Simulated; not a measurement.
# CaTiZnSi: random occupations of a lattice

Aim: for CaTiZnSi, place the elements on a lattice in several ways and compare the relaxed cells.

Method: DFT PBE, scalar-relativistic, plane waves, PAW.

## (1) Starting point

The cell holds 12 atoms (Ca3Si3Ti3Zn3): a = 6.345 Å, b = 6.345 Å, c = 7.771 Å, α = 90.00°, β = 90.00°, γ = 120.00°.

The sites of an ideal fcc lattice, at a guessed lattice constant, take 3 Si, 3 Ca, 3 Ti, 3 Zn (sublattices apart by semicolons), with a shake of 0.02 Å. Warren-Cowley parameters of the first shell (negative: unlike neighbours preferred): Ca-Si -0.33, Ca-Ti -0.33, Ca-Zn +0.33, Si-Ti -0.33, Si-Zn -0.33, Ti-Zn -0.33. In a cell this small the draw can fall short of the order aimed at.

Coordinates:

```cif
data_structure
_symmetry_space_group_name_H-M 'P 1'
_symmetry_Int_Tables_number 1
_cell_length_a 6.3447
_cell_length_b 6.3447
_cell_length_c 7.7706
_cell_angle_alpha 90.000
_cell_angle_beta 90.000
_cell_angle_gamma 120.000
_cell_volume 270.90
loop_
_atom_site_label
_atom_site_type_symbol
_atom_site_fract_x
_atom_site_fract_y
_atom_site_fract_z
_atom_site_occupancy
Si1 Si 0.99857 0.00322 0.99876 1
Si2 Si 0.66099 0.32718 0.32922 1
Si3 Si 0.33437 0.66489 0.66525 1
Ca1 Ca 0.49977 0.00143 0.99782 1
Ca2 Ca 0.99665 0.49884 0.00098 1
Ca3 Ca 0.83485 0.66687 0.66680 1
Ti1 Ti 0.83580 0.16802 0.66741 1
Ti2 Ti 0.50735 0.50503 0.00288 1
Ti3 Ti 0.16296 0.82776 0.33223 1
Zn1 Zn 0.32909 0.16069 0.66719 1
Zn2 Zn 0.16195 0.33689 0.32919 1
Zn3 Zn 0.66565 0.83053 0.33730 1
```

## (2) Relaxation without symmetry, coarse mesh

A cheap relaxation: coarse mesh, no symmetry, loose thresholds.

input.yaml

```yaml
crystal:
  lattice:
    - [-4.48637856, -4.48637856, 0.0]
    - [0.0, 4.48637856, 4.48637856]
    - [-4.48637856, 4.48637856, -4.48637856]
  atoms:
    - { symbol: Si, position: [0.9985729545, 0.0032164808, 0.9987575557] }
    - { symbol: Si, position: [0.6609898944, 0.3271849447, 0.3292220949] }
    - { symbol: Si, position: [0.3343664342, 0.6648883702, 0.6652516081] }
    - { symbol: Ca, position: [0.4997658278, 0.0014257801, 0.997823857] }
    - { symbol: Ca, position: [0.9966496025, 0.4988391437, 0.0009846921] }
    - { symbol: Ca, position: [0.8348499659, 0.6668725628, 0.6668048052] }
    - { symbol: Ti, position: [0.8358039107, 0.1680219344, 0.6674055473] }
    - { symbol: Ti, position: [0.5073479717, 0.5050301985, 0.0028752176] }
    - { symbol: Ti, position: [0.1629631955, 0.8277623593, 0.3322311501] }
    - { symbol: Zn, position: [0.3290871972, 0.1606936182, 0.6671935644] }
    - { symbol: Zn, position: [0.1619452538, 0.336885128, 0.3291892926] }
    - { symbol: Zn, position: [0.6656526065, 0.8305250075, 0.3372962021] }
  symmetry: { detect: false }
basis:
  ecutwfc: 420
kpoints:
  mp_grid: { grid: [3, 3, 2], shift: [0.0, 0.0, 0.5] }
hamiltonian:
  xc: pbe
scf:
  occupations: { method: gaussian, width: 0.1 }
  lower_state_search: "off"
output:
  forces: true
  stress: true
  eigenvalues: true
relax:
  adjacent_minimum: "off"
  f_tol: 0.04
  max_steps: 50
  cell: { stress_tol: 0.3 }
```

On the command line:

```console
> dft run input.yaml --threads 4 --pin off --max-ram 9216MiB --backend cpu --events-out ev --progress --plain --runs-dir out
```

Log, shortened:

```text
Warning: RAYON_NUM_THREADS=4 ignored (pool sized by the plan → 4); use --threads N
[...]
Pseudopotentials: kind: paw
Pseudopotential: Si, paw, valence charge 4, recommended cutoff 420 eV (normal), Si.paw
Pseudopotential: Ca, paw, valence charge 10, recommended cutoff 420 eV (normal), Ca.paw
Pseudopotential: Ti, paw, valence charge 12, recommended cutoff 420 eV (normal), Ti.paw
Pseudopotential: Zn, paw, valence charge 12, recommended cutoff 420 eV (normal), Zn.paw
Functional definition: PBE
[...]
Crystal: 12 atoms, lattice volume = 270.900 Å³
Basis set: ecut = 420 eV, 5305 PW (Γ), exchange–correlation on 90×90×108 points (8 copies of the dense FFT grid, shifted against one another)
[...]
relax step  16: F+E_penalty+E_count = -24815.72216181 eV  Δ(F+E_penalty+E_count) = -2.457e-1 eV  max|allowed force component| = 4.337e-1 eV/Å  Δτ_max = 0.1950 Å  P = +0.476 GPa  Ω = 239.132 Å³  energy of the carried Pulay correction = +4.639e-3 eV  (9 SCF iters, dr2 threshold 1.20e-6 eV, accepted)
[...]
relax step  19: F+E_penalty+E_count = -24816.29231289 eV  Δ(F+E_penalty+E_count) = -1.254e-1 eV  max|allowed force component| = 4.094e-1 eV/Å  Δτ_max = 0.1901 Å  P = +0.148 GPa  Ω = 246.069 Å³  energy of the carried Pulay correction = +3.577e-3 eV  (9 SCF iters, dr2 threshold 1.20e-6 eV, accepted)
relax step  20: F+E_penalty+E_count = -24816.41558665 eV  Δ(F+E_penalty+E_count) = -1.233e-1 eV  max|allowed force component| = 2.969e-1 eV/Å  Δτ_max = 0.2000 Å  P = -0.017 GPa  Ω = 247.810 Å³  energy of the carried Pulay correction = +3.315e-3 eV  (9 SCF iters, dr2 threshold 1.20e-6 eV, accepted)
```

## (3) More of the same log: elements placed on the fcc lattice with unlike neighbours

The log, continued:

```text
relax step  21: F+E_penalty+E_count = -24816.52822470 eV  Δ(F+E_penalty+E_count) = -1.126e-1 eV  max|allowed force component| = 2.131e-1 eV/Å  Δτ_max = 0.1948 Å  P = +0.013 GPa  Ω = 247.575 Å³  energy of the carried Pulay correction = +3.351e-3 eV  (9 SCF iters, dr2 threshold 1.20e-6 eV, accepted)
relax step  22: F+E_penalty+E_count = -24816.63926042 eV  Δ(F+E_penalty+E_count) = -1.110e-1 eV  max|allowed force component| = 1.885e-1 eV/Å  Δτ_max = 0.2000 Å  P = +0.031 GPa  Ω = 246.051 Å³  energy of the carried Pulay correction = +3.580e-3 eV  (8 SCF iters, dr2 threshold 1.20e-6 eV, accepted)
relax step  23: F+E_penalty+E_count = -24816.69483881 eV  Δ(F+E_penalty+E_count) = -5.558e-2 eV  max|allowed force component| = 1.665e-1 eV/Å  Δτ_max = 0.1981 Å  P = -0.033 GPa  Ω = 244.637 Å³  energy of the carried Pulay correction = +3.794e-3 eV  (8 SCF iters, dr2 threshold 1.20e-6 eV, accepted)
relax step  24: F+E_penalty+E_count = -24816.71365224 eV  Δ(F+E_penalty+E_count) = -1.881e-2 eV  max|allowed force component| = 1.196e-1 eV/Å  Δτ_max = 0.0453 Å  P = +0.013 GPa  Ω = 243.857 Å³  energy of the carried Pulay correction = +3.913e-3 eV  (7 SCF iters, dr2 threshold 1.20e-6 eV, accepted)
relax step  25: F+E_penalty+E_count = -24816.70361905 eV  Δ(F+E_penalty+E_count) = +1.003e-2 eV  max|allowed force component| = 2.646e-1 eV/Å  Δτ_max = 0.1235 Å  P = +0.310 GPa  Ω = 240.609 Å³  energy of the carried Pulay correction = +4.411e-3 eV  (9 SCF iters, dr2 threshold 8.94e-7 eV, rejected (line search))
relax step  26: F+E_penalty+E_count = -24816.73655760 eV  Δ(F+E_penalty+E_count) = -2.291e-2 eV  max|allowed force component| = 5.350e-2 eV/Å  Δτ_max = 0.0607 Å  P = +0.018 GPa  Ω = 243.064 Å³  energy of the carried Pulay correction = +4.034e-3 eV  (11 SCF iters, accepted)
relax step  27: F+E_penalty+E_count = -24816.76366157 eV  Δ(F+E_penalty+E_count) = -2.710e-2 eV  max|allowed force component| = 1.416e-1 eV/Å  Δτ_max = 0.0964 Å  P = +0.176 GPa  Ω = 241.559 Å³  energy of the carried Pulay correction = +4.264e-3 eV  (9 SCF iters, dr2 threshold 1.79e-7 eV, accepted)
relax step  28: F+E_penalty+E_count = -24816.81464172 eV  Δ(F+E_penalty+E_count) = -5.098e-2 eV  max|allowed force component| = 2.719e-1 eV/Å  Δτ_max = 0.1471 Å  P = +0.302 GPa  Ω = 239.881 Å³  energy of the carried Pulay correction = +4.523e-3 eV  (9 SCF iters, dr2 threshold 1.20e-6 eV, accepted)
relax step  29: F+E_penalty+E_count = -24816.82337742 eV  Δ(F+E_penalty+E_count) = -8.736e-3 eV  max|allowed force component| = 5.032e-1 eV/Å  Δτ_max = 0.1962 Å  P = +0.417 GPa  Ω = 238.796 Å³  energy of the carried Pulay correction = +4.691e-3 eV  (9 SCF iters, dr2 threshold 1.20e-6 eV, accepted)
relax step  30: F+E_penalty+E_count = -24816.89917978 eV  Δ(F+E_penalty+E_count) = -7.580e-2 eV  max|allowed force component| = 3.246e-1 eV/Å  Δτ_max = 0.0792 Å  P = +0.385 GPa  Ω = 239.386 Å³  energy of the carried Pulay correction = +4.600e-3 eV  (8 SCF iters, dr2 threshold 1.20e-6 eV, accepted)
relax step  31: F+E_penalty+E_count = -24816.93591564 eV  Δ(F+E_penalty+E_count) = -3.674e-2 eV  max|allowed force component| = 1.352e-1 eV/Å  Δτ_max = 0.1261 Å  P = +0.037 GPa  Ω = 240.395 Å³  energy of the carried Pulay correction = +4.444e-3 eV  (9 SCF iters, dr2 threshold 1.20e-6 eV, accepted)
relax step  32: F+E_penalty+E_count = -24816.94108147 eV  Δ(F+E_penalty+E_count) = -5.166e-3 eV  max|allowed force component| = 1.554e-1 eV/Å  Δτ_max = 0.0665 Å  P = -0.008 GPa  Ω = 240.579 Å³  energy of the carried Pulay correction = +4.415e-3 eV  (8 SCF iters, dr2 threshold 1.14e-6 eV, accepted)
relax step  33: F+E_penalty+E_count = -24816.95005583 eV  Δ(F+E_penalty+E_count) = -8.974e-3 eV  max|allowed force component| = 6.094e-2 eV/Å  Δτ_max = 0.0456 Å  P = +0.009 GPa  Ω = 240.445 Å³  energy of the carried Pulay correction = +4.436e-3 eV  (7 SCF iters, dr2 threshold 1.20e-6 eV, accepted)
relax step  34: F+E_penalty+E_count = -24816.95148824 eV  Δ(F+E_penalty+E_count) = -1.432e-3 eV  max|allowed force component| = 2.969e-2 eV/Å  Δτ_max = 0.0196 Å  P = -0.024 GPa  Ω = 240.436 Å³  energy of the carried Pulay correction = +4.437e-3 eV  (7 SCF iters, dr2 threshold 2.32e-7 eV, accepted)
Basis set: ecut = 420 eV, 4713 PW (Γ), exchange–correlation on 80×96×120 points (8 copies of the dense FFT grid, shifted against one another)
Initial wavefunctions: pseudopotential atomic-orbital guess (no wavefunctions were taken with the density)
iter 1 solved again at ethr=6.74e-6 eV; its pass at ethr=3.10e-3 eV (dr2=7.68e-3 eV) is discarded
SCF iter   1: F=—  HF=-24816.951300 eV  |F-HF|=—  |Δ(HF+E_count)|=         —  Δρ=7.10e-4  dr2=3.73e-5  ethr=6.74e-6  ⟨swp⟩=2.0  Hψ=3703  notcnv=0
eigensolver tolerance schedule: the retry pair's looser diagonalisation over-reported the residual by 204.81 of it (diagonalisation noise at 0.80 of the residual, at the tolerance the schedule requests for it); recorded, not acted on — ethr = c·dr2/N_el stays at c = 1.0e-1
preconditioner: auto → Kerker (q_TF=auto, 2.409 Å⁻¹)  [metal: Δε(μ)=0.022 eV  Ē_g=6.125 eV  σ=0.100 eV  W_gap=0.12  n_scr=54 (ndim 8)  ℏωp=19.5 eV  f_vac=0.000  D(μ)=10.64/eV (n_scr^D=94)]
SCF iter   2: F=—  HF=-24816.955162 eV  |F-HF|=—  |Δ(HF+E_count)|=   3.86e-3  Δρ=3.83e-4  dr2=3.08e-5  ethr=3.27e-8  ⟨swp⟩=2.0  Hψ=920  notcnv=0
SCF iter   3: F=—  HF=-24816.956287 eV  |F-HF|=—  |Δ(HF+E_count)|=   1.12e-3  Δρ=1.40e-4  dr2=2.89e-6  ethr=2.70e-8  ⟨swp⟩=2.0  Hψ=773  notcnv=0
SCF iter   4: F=—  HF=-24816.956433 eV  |F-HF|=—  |Δ(HF+E_count)|=   1.46e-4  Δρ=9.62e-6  dr2=2.82e-7  ethr=2.53e-9  ⟨swp⟩=2.0  Hψ=915  notcnv=0
SCF iter   5: F=—  HF=-24816.956433 eV  |F-HF|=—  |Δ(HF+E_count)|=   1.14e-7  Δρ=3.11e-6  dr2=1.84e-8  ethr=2.47e-10  ⟨swp⟩=2.0  Hψ=885  notcnv=0
SCF iter   6: F=—  HF=-24816.956433 eV  |F-HF|=—  |Δ(HF+E_count)|=   2.01e-8  Δρ=2.49e-6  dr2=7.98e-9  ethr=3.79e-12  ⟨swp⟩=6.2  Hψ=2366  notcnv=0
SCF iter   7: F=-24816.956433 eV  HF=-24816.956433 eV  |F-HF|=4.36e-9  |Δ(HF+E_count)|=   5.34e-9  Δρ=1.49e-6  dr2=3.02e-9  ethr=3.79e-12  ⟨swp⟩=4.9  Hψ=1882  notcnv=0
SCF 35 converged in 7 iterations: F = -24816.956433 eV  dr2 = 3.02e-9
relax step  35: F+E_penalty+E_count = -24816.95643277 eV  Δ(F+E_penalty+E_count) = -4.945e-3 eV  max|allowed force component| = 3.006e-2 eV/Å  Δτ_max = 0.0000 Å  P = +0.036 GPa  Ω = 240.436 Å³  stress off target by 1.01e-1 GPa  SCF on the basis re-selected at this cell (its energy is not comparable with the rows above)  (7 SCF iters)
basis re-selected at this cell: Δ(F+E_penalty+E_count) = -4.945e-3 eV, ΔP = +0.060 GPa vs the last step (what re-selecting the basis moved, of the pressure what is left beyond the Pulay correction that the steps carried, after the strain that the cell walked since its last selection, with what the two solves' SCF thresholds leave and, on support functions, any second-order correction that the steps lacked; it is no measure of the basis error at this ecutwfc). The dense FFT grid was sized anew with the basis: this SCF ran on 40×48×60 points, the steps before it on 45×45×54, so part of this shift can come from that change (see relax.cell in the input reference). This SCF's stress stands 1.01e-1 GPa from its target on what of the cell is left free (relax.cell.stress_tol is 3.00e-1 GPa) and its largest allowed force component is 3.01e-2 eV/Å (relax.f_tol is 4.00e-2 eV/Å): within both
SCF converged after 7 iterations
Free energy (F): -24816.956433 eV
Harris-Foulkes:  -24816.956433 eV  (|F-HF|=4.36e-9)
Internal energy: -24816.903267 eV  (E = F + TS)
E sigma→0 (E₀):  -24816.929850 eV
Entropy (-TS):   -0.053166 eV (-4.430 meV/atom)
Fermi energy:    9.234139 eV
--- Per-component energies (eV) ---
  E_band       = -844.873752
  E_kinetic    = 2166.548100
  E_local      = -11166.173170  (includes V_loc(G=0)·N_el)
  E_nonlocal   = 2120.777750
  E_hartree    = 4546.756181
  E_xc         = -1284.982469
  E_vxc        = -1180.230364  (∫ρ·V_xc dr)
  E_paw        = -12725.014356  (= ΣΔE_a)
  E_vpaw       = -1879.308104  (= ΣTr[D̂ρ^β])
  E_aug_tail   = -0.000694  (compensation charges beyond the density's cutoff)
  E_ewald      = -8474.814608
  E_smearing   = -0.053166  (= −TS)
  E_closure    = -0.000000  (closes the sum)
  Σ components = -24816.956433   (vs F -24816.956433, Δ=0.00e0)
--- Forces (eV/Å), atoms counted from 1 ---
  atom   1  Si     0.01283832    -0.00468565     0.00394524
  atom   2  Si    -0.00393015    -0.00727411     0.02296485
  atom   3  Si    -0.00185827    -0.00179314    -0.00022466
  atom   4  Ca     0.00547083    -0.01018474     0.01154572
  atom   5  Ca    -0.00476794     0.01024196    -0.01323464
  atom   6  Ca    -0.00161197     0.00014480    -0.00104196
  atom   7  Ti    -0.01345665     0.00736964    -0.01601397
  atom   8  Ti    -0.01893320     0.00978127    -0.01123196
  atom   9  Ti     0.03005798     0.01311601     0.00972339
  atom  10  Zn    -0.00576459     0.00934578     0.00042428
  atom  11  Zn     0.00980191     0.00235078    -0.00806880
  atom  12  Zn    -0.00784004    -0.02841418     0.00121481
  max |Σ_I F_I| component: 6.24e-6 eV/Å
--- Stress (GPa, compression-positive) ---
       -0.020125      -0.008648       0.069636
       -0.008648       0.071922       0.017024
        0.069636       0.017024       0.055276
  P = ⅓ Tr σ = 0.0357 GPa (0.357 kbar)
--- Band table (eV; the first three rows and the last of 9) ---
  k-point 0: bands = ["-47.6773", "-47.6761", "-47.5791", "-31.6595", "-31.3814", "-31.3615", "-24.1566", "-24.1106", "-23.9918", "-23.9288", "-23.8879", "-23.8815", "-23.8199", "-23.7707", "-23.7070", "-12.7746", "-12.7103", "-12.6837", "-12.5062", "-12.4726", "-12.4402", "-12.4278", "-12.4159", "-12.3999", "-0.3549", "1.1992", "1.5540", "1.7925", "1.8497", "1.9326", "1.9410", "1.9767", "2.0357", "2.1242", "2.1728", "2.1826", "2.3446", "2.3792", "2.4122", "2.4431", "2.4814", "2.9338", "4.0472", "4.6522", "5.7976", "6.5510", "6.6914", "7.0790", "7.3120", "7.5744", "7.6390", "8.0024", "8.2659", "8.4789", "8.7100", "8.9687", "9.1267", "9.2430", "9.4217", "9.6555", "9.7878", "10.0527", "10.2608", "10.5189", "10.6747", "10.9617", "11.0570", "11.2278", "11.4798"]
  k-point 1: bands = ["-47.6770", "-47.6762", "-47.5791", "-31.6592", "-31.3816", "-31.3615", "-24.1566", "-24.1105", "-23.9919", "-23.9301", "-23.8918", "-23.8812", "-23.8158", "-23.7748", "-23.7050", "-12.7792", "-12.7109", "-12.6885", "-12.5037", "-12.4753", "-12.4389", "-12.4274", "-12.4159", "-12.4016", "0.0518", "1.3992", "1.6061", "1.7783", "1.8393", "1.8917", "1.9319", "2.0003", "2.0463", "2.1311", "2.1710", "2.2084", "2.3447", "2.3812", "2.4255", "2.4482", "2.5028", "3.0332", "3.4668", "4.6688", "5.5457", "5.9740", "6.4777", "6.6376", "6.9883", "7.3508", "7.6146", "7.7832", "8.3229", "8.6034", "8.7259", "9.0300", "9.1835", "9.3282", "9.5902", "9.8707", "10.0990", "10.2666", "10.3548", "10.6827", "10.8001", "10.9012", "11.1656", "11.4586", "11.5688"]
  k-point 2: bands = ["-47.6770", "-47.6762", "-47.5791", "-31.6592", "-31.3816", "-31.3615", "-24.1566", "-24.1105", "-23.9919", "-23.9300", "-23.8918", "-23.8813", "-23.8158", "-23.7748", "-23.7050", "-12.7792", "-12.7109", "-12.6885", "-12.5048", "-12.4743", "-12.4392", "-12.4267", "-12.4165", "-12.4013", "0.0414", "1.4170", "1.5553", "1.7771", "1.8391", "1.8911", "1.9585", "1.9986", "2.0460", "2.1360", "2.1738", "2.2120", "2.3481", "2.3796", "2.4274", "2.4546", "2.5635", "2.9415", "3.6726", "4.6545", "5.1302", "5.7907", "6.5439", "6.8329", "7.2629", "7.3354", "7.4577", "7.9699", "8.3437", "8.5846", "8.7852", "8.8942", "9.1987", "9.3807", "9.5638", "9.9177", "10.0765", "10.1916", "10.4753", "10.6110", "10.8823", "11.0196", "11.2350", "11.4124", "11.5514"]
  k-point 8: bands = ["-47.6773", "-47.6761", "-47.5791", "-31.6592", "-31.3815", "-31.3619", "-24.1563", "-24.1108", "-23.9918", "-23.9290", "-23.8878", "-23.8815", "-23.8199", "-23.7707", "-23.7069", "-12.7791", "-12.7114", "-12.6831", "-12.5084", "-12.4694", "-12.4406", "-12.4299", "-12.4191", "-12.3959", "-0.0009", "1.2059", "1.4406", "1.7968", "1.8516", "1.9175", "1.9456", "1.9805", "2.0388", "2.1000", "2.1560", "2.1889", "2.2932", "2.3511", "2.3822", "2.4319", "2.4726", "2.5636", "4.2597", "4.6646", "5.6934", "6.4006", "6.7065", "6.9271", "7.2037", "7.6392", "7.9954", "8.1363", "8.3883", "8.6913", "8.7204", "8.9031", "9.0862", "9.1280", "9.3532", "9.5799", "9.7613", "10.0073", "10.3148", "10.5721", "10.7070", "10.8133", "11.1103", "11.2930", "11.5410"]
--- Relaxed structure (34 steps of the walk, 33 accepted, 1 SCFs on fresh bases) ---
  F+E_penalty+E_count = -24816.95643277 eV   max|allowed force component| = 3.006e-2 eV/Å   (the final SCF, on the basis selected at the relaxed cell)
  cell:  # Å, volume = 240.4358 Å³
    - [-3.482033736317187, -4.480290260495393, -0.6707295060914954]
    - [0.29013435517797914, 4.860885411408909, 4.694540625427772]
    - [-4.60326041402142, 4.930787432108131, -5.054577001304972]
  atoms:
    - { symbol: Si, position: [1.0779839726363418, -0.03484849517418509, 0.9945920443609676] }
    - { symbol: Si, position: [0.7189413501530968, 0.4728621670968968, 0.3295646540157058] }
    - { symbol: Si, position: [0.23529251829445919, 0.6632897916794112, 0.5080967766927474] }
    - { symbol: Ca, position: [0.4477643414483221, -0.15542785034561513, 0.885398088800273] }
    - { symbol: Ca, position: [1.0433785262726694, 0.3471057121975418, 0.168899844407847] }
    - { symbol: Ca, position: [0.8367035011286287, 0.7348350470566836, 0.6566725893155837] }
    - { symbol: Ti, position: [0.7072483554915727, 0.17064347212245345, 0.5406522085996293] }
    - { symbol: Ti, position: [0.6190505684935829, 0.46425131316022905, 0.029472516370975768] }
    - { symbol: Ti, position: [0.2546328081903908, 0.9611807701540998, 0.2724974642355469] }
    - { symbol: Zn, position: [0.144293304524458, 0.2822870818575964, 0.796041747606486] }
    - { symbol: Zn, position: [0.22414404386528564, 0.24602749618384578, 0.49293512749548574] }
    - { symbol: Zn, position: [0.6785615242011926, 0.8391390222110425, 0.3202125251987507] }
```

Run time: 2 min. Hardware: 4 threads of Intel Xeon 6975P-C (Granite Rapids), shared host; peak memory 0.85 GiB.

The steps of the relaxation, one in 2:

```tsv
step	energy from step 1 (eV/cell)	largest force component (eV/Å)	pressure (GPa)	volume (Å³)
1	0.0000	1.1747	-8.33	270.90
3	-2.7245	0.4134	-0.41	224.77
5	-3.1882	0.2078	1.29	222.19
7	-3.2939	0.1309	-0.49	231.03
9	-3.3242	0.0869	0.18	231.35
11	-3.4212	0.2922	-0.31	233.64
13	-3.9024	0.5746	0.32	235.27
15	-4.4353	0.5793	0.41	237.71
17	-4.8868	0.2112	0.52	241.11
19	-5.2512	0.4094	0.15	246.07
21	-5.4871	0.2131	0.01	247.57
23	-5.6537	0.1665	-0.03	244.64
25x	-5.6625	0.2646	0.31	240.61
27	-5.7225	0.1416	0.18	241.56
29	-5.7823	0.5032	0.42	238.80
31	-5.8948	0.1352	0.04	240.39
33	-5.9089	0.0609	0.01	240.45
35	-5.9153	0.0301	0.04	240.44
```

Step 1 is the start. Step 35 repeats the geometry before on a plane-wave basis chosen anew for that cell, so the energy can jump there without any move; the table keeps such jumps. 1 step was tried and not accepted (25; marked x where the table lists them).

| input's cell | before | after | change |
| --- | --- | --- | --- |
| a (Å) | 6.345 | 5.714 | -9.9 % |
| b (Å) | 6.345 | 6.764 | +6.6 % |
| c (Å) | 7.771 | 8.429 | +8.5 % |
| α (°) | 90.00 | 91.10 | +1.10° |
| β (°) | 90.00 | 93.18 | +3.18° |
| γ (°) | 120.00 | 132.15 | +12.15° |
| volume (Å³/atom) | 22.57 | 20.04 | -11.2 % |

The atom that moved most is Zn10, by 2.06 Å, apart from the change of the cell.

(Part 1 of 4 ends here.)
